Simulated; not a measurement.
# Hf5Br: a trial structure relaxed, part 3 of 3

Aim: relax a trial structure of Hf5Br and see where it ends.

DFT PBE, scalar-relativistic, plane waves, PAW. The steps go on from the part before.

### 6 A further run, with the input changed

File input.yaml:

```yaml
crystal:
  lattice:
    - [7.5496808137, 0.0, 0.0]
    - [0.0, 7.5496808137, 0.0]
    - [0.0, 0.0, 2.985508056]
  atoms:
    - { symbol: Hf, position: [0.2570241757, 0.2570241757, 0.5] }
    - { symbol: Hf, position: [0.7429758243, 0.7429758243, 0.5] }
    - { symbol: Hf, position: [0.7429758243, 0.2570241757, 0.5] }
    - { symbol: Hf, position: [0.2570241757, 0.7429758243, 0.5] }
    - { symbol: Hf, position: [0.0, 0.0, 0.5] }
    - { symbol: Br, position: [0.5, 0.5, 0.5] }
basis:
  ecutwfc: 420
kpoints:
  mp_grid: { grid: [6, 6, 12] }
hamiltonian:
  xc: pbe
scf:
  occupations: { method: gaussian, width: 0.1 }
  max_iter: 75
output:
  forces: true
  eigenvalues: true
  stress: true
total_charge: 10
```

Command:

```console
$ dft run input.yaml --threads 1 --pin off --max-ram 2560MiB --backend cpu --events-out ev --progress --plain --runs-dir out
```

The program printed, shortened:

```text
Warning: RAYON_NUM_THREADS=1 ignored (pool sized by the plan → 1); use --threads N
[...]
Pseudopotentials: kind: paw
Pseudopotential: Hf, paw, valence charge 26, recommended cutoff 420 eV (normal), Hf.paw
Pseudopotential: Br, paw, valence charge 7, recommended cutoff 420 eV (normal), Br.paw
Functional definition: PBE
[...]
Crystal: 6 atoms, lattice volume = 170.167 Å³
[...]
  atom   3  Hf    -0.10194958     0.10194958     0.00000000
  atom   4  Hf     0.10194958    -0.10194958     0.00000000
  atom   5  Hf     0.00000000     0.00000000     0.00000000
  atom   6  Br     0.00000000    -0.00000000     0.00000000
[...]
--- Stress (GPa, compression-positive) ---
       35.045157       0.000000       0.000000
        0.000000      35.045157       0.000000
        0.000000       0.000000      36.721658
  P = ⅓ Tr σ = 35.6040 GPa (356.040 kbar)
--- Band table (eV; the first three rows and the last of 70) ---
[...]
```

Wall time 2.7 min (1 thread of Arm Neoverse V1, shared host); peak memory 0.82 GiB.

### 7 A look at that input

The run converged and reported no error. It gives a pressure of 36 GPa, far from the sound run.

The suspect setting: total_charge is 10. The typed charge changes the electron count, so this is no longer the system that was meant.

The way back: delete total_charge (the default then holds).

| run | ending | energy change | pressure (GPa) | gap (eV) | force (eV/Å) | cycles | time |
| --- | --- | --- | --- | --- | --- | --- | --- |
| step 5 | converged | - | 0.0 | 0.00 | 0.00 | - | 9.1 min |
| altered | converged | not comparable | 35.6 | 0.00 | 0.14 | 16 | 2.7 min |

Total energies don't compare across a change of charge; the pressure goes from 0.0 to 35.6 GPa and the largest force goes from 0.00 to 0.14 eV/Å. A charged periodic cell is neutralised by a uniform background, so its energy and pressure also depend on the cell's size.

### 8 Results

This closing draws on all 3 parts. Changes of volume or cell count from the first structure of part 1.

```
                              quantity                                                                      value
symmetry at the end (tolerance 0.05 Å)                                               space group P4/mmm (No. 123)
                     conventional cell  a = 7.550 Å, b = 7.550 Å, c = 2.986 Å, α = 90.00°, β = 90.00°, γ = 90.00°
                                volume                                                              28.36 Å³/atom
              energy over the elements                                                              +1.26 eV/atom
                       gap on the mesh                                                               none (metal)
```

What this shows: The space group P4/mmm (No. 123) is kept, and the volume per atom grows by 28.9 % from the first guess. The formation energy is positive, so the separate elements lie lower. No finished test with a distortion of lower symmetry is shown, so the end may be a saddle point. The runs treat Hf without spin-orbit coupling. Spin polarisation is off in the runs that give these values; a magnetic solution could lie lower. Where forces pass 15 eV/Å atoms stand far too close, the PAW spheres overlap strongly and those numbers are rough.
